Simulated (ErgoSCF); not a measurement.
**CH6N2 (methylhydrazine): BLYP/cc-pVDZ**

What is the electronic atomisation energy of CH6N2 (methylhydrazine) at BLYP/cc-pVDZ? 

The results are computed with ErgoSCF 3.8.

16 further runs of the same task are left out: 4 that didn't finish, 12 set aside as unsound or not needed.

**1. The molecule**

The species is CH6N2 (9 atoms), meant as a singlet with charge 0. As SMILES, `CNN`. Geometry: relaxed at PBE0-D4/def2-TZVP. This is one conformer, not always the lowest.

Bond lengths: C1–N2 1.445 Å, N2–N3 1.412 Å, C1–H4 1.102 Å, C1–H5 1.093 Å, C1–H6 1.091 Å, N2–H7 1.015 Å, N3–H8 1.017 Å, N3–H9 1.011 Å. Some angles: C1–N2–N3 110.6°, C1–N2–H7 109.7°, N3–N2–H7 111.5°, N2–C1–H4 114.0°, N2–C1–H5 108.8°, N2–C1–H6 109.0°, N2–N3–H8 112.5°, N2–N3–H9 108.7°, H4–C1–H5 108.3°, H4–C1–H6 107.9°.

**2. A single-point energy at BLYP/cc-pVDZ**

input.ego reads:

```
# single point, CH6N2
set_nthreads(1)
molecule_inline
C   -1.19487383   1.46038035  -0.78782682
N    1.16596102   0.32956824  -0.01322808
N    0.73113504  -1.65936851   1.71058009
H   -2.53109917   0.12037555  -1.65728981
H   -0.79973210   2.96006700  -2.15145319
H   -2.11441456   2.29223779   0.85925847
H    2.12877648  -0.27741180  -1.55770124
H    0.31161584  -3.31665832   0.83072360
H    2.30263128  -1.90919030   2.76693699
EOF
tmpdir = "."
scf.output_mulliken_pop = 1
XC.sparse_mode = 0
scf.use_diagonalization = 1
XC.angint = 41
scf.max_number_of_iterations = 120
basis = "cc-pVDZ"
XC.radint = 1e-11
run "BLYP"
```

The basis set cc-pVDZ is read from a file made from the Basis Set Exchange's data (not shown).

Run with:

```bash
$ ergo input.ego
```

The program printed:

```text
[...]
INDF Weighted mixed functional:
[...]
INSC Energy   1 =        -54.33024908893
[...]
INDE E_LUMO =          0.03238341510
[...]
INSC Energy  25 =       -151.10101991964  ( diff     -0.000000000002501 )
[...]
RESC CONVERGED after  25 iterations.
RESC FINAL ENERGY:       -151.10101991964
[...]
INSC SCF: dipole_moment_x [atomic units] =       0.27011768
INSC SCF: dipole_moment_y [atomic units] =      -0.47922516
INSC SCF: dipole_moment_z [atomic units] =      -0.43317530
[...]
```

Wall time 29 s (1 thread of Arm Neoverse V1, shared host); peak memory 0.26 GiB.

**3. The C atom**

run.inp reads:

```
# C, BLYP
set_nthreads(1)
molecule_inline Angstrom
C      0.000000     0.000000     0.000000
EOF
XC.angint = 41
spin_polarization = 2
XC.sparse_mode = 0
tmpdir = "."
basis = "cc-pVDZ"
scf.use_diagonalization = 1
scf.max_number_of_iterations = 120
scf.output_mulliken_pop = 1
XC.radint = 1e-11
run "BLYP"
```

The basis set cc-pVDZ is read from a file made from the Basis Set Exchange's data (not shown).

Run the same way, it converges to -37.83784 Eh (log not shown).

**4. The H atom, same level**

input.ego reads:

```
# single point, H
set_nthreads("env")
tmpdir = "."
XC.angint = 41
spin_polarization = 1
XC.sparse_mode = 0
scf.use_diagonalization = 1
scf.max_number_of_iterations = 120
XC.radint = 1e-11
basis = "cc-pVDZ"
scf.output_mulliken_pop = 1
molecule_inline Angstrom
H      0.000000     0.000000     0.000000
EOF
run "BLYP"
```

The basis set cc-pVDZ is read from a file made from the Basis Set Exchange's data (not shown).

Run the same way, it converges to -0.49640 Eh (log not shown).

**5. The N atom, same level**

run.inp reads:

```
set_nthreads(1)
scf.use_diagonalization = 1
XC.angint = 41
XC.radint = 1e-11
XC.sparse_mode = 0
scf.max_number_of_iterations = 120
spin_polarization = 3
basis = "cc-pVDZ"
scf.output_mulliken_pop = 1
tmpdir = "."
molecule_inline Angstrom
N        0.000000       0.000000       0.000000
EOF
run "BLYP"
```

The basis set cc-pVDZ is read from a file made from the Basis Set Exchange's data (not shown).

Run the same way, it converges to -54.57257 Eh (log not shown).

**6. Outcome**

At BLYP/cc-pVDZ:

```
                     quantity          value
       molecule: total energy  -151.10102 Eh
      molecule: dipole moment         1.78 D
         C atom: total energy   -37.83784 Eh
        C atom: dipole moment         0.00 D
                 C atom: ⟨S²⟩          2.002
         H atom: total energy    -0.49640 Eh
        H atom: dipole moment         0.00 D
                 H atom: ⟨S²⟩          0.750
         N atom: total energy   -54.57257 Eh
        N atom: dipole moment         0.00 D
                 N atom: ⟨S²⟩          3.752
electronic atomisation energy      31.011 eV
```

In words: Taking the molecule apart into free atoms costs 31.01 eV (2992 kJ/mol), before zero-point energy and without spin-orbit coupling. Mulliken charges (molecule) run from -0.16 on N2 to +0.11 on C1; they depend strongly on the basis.
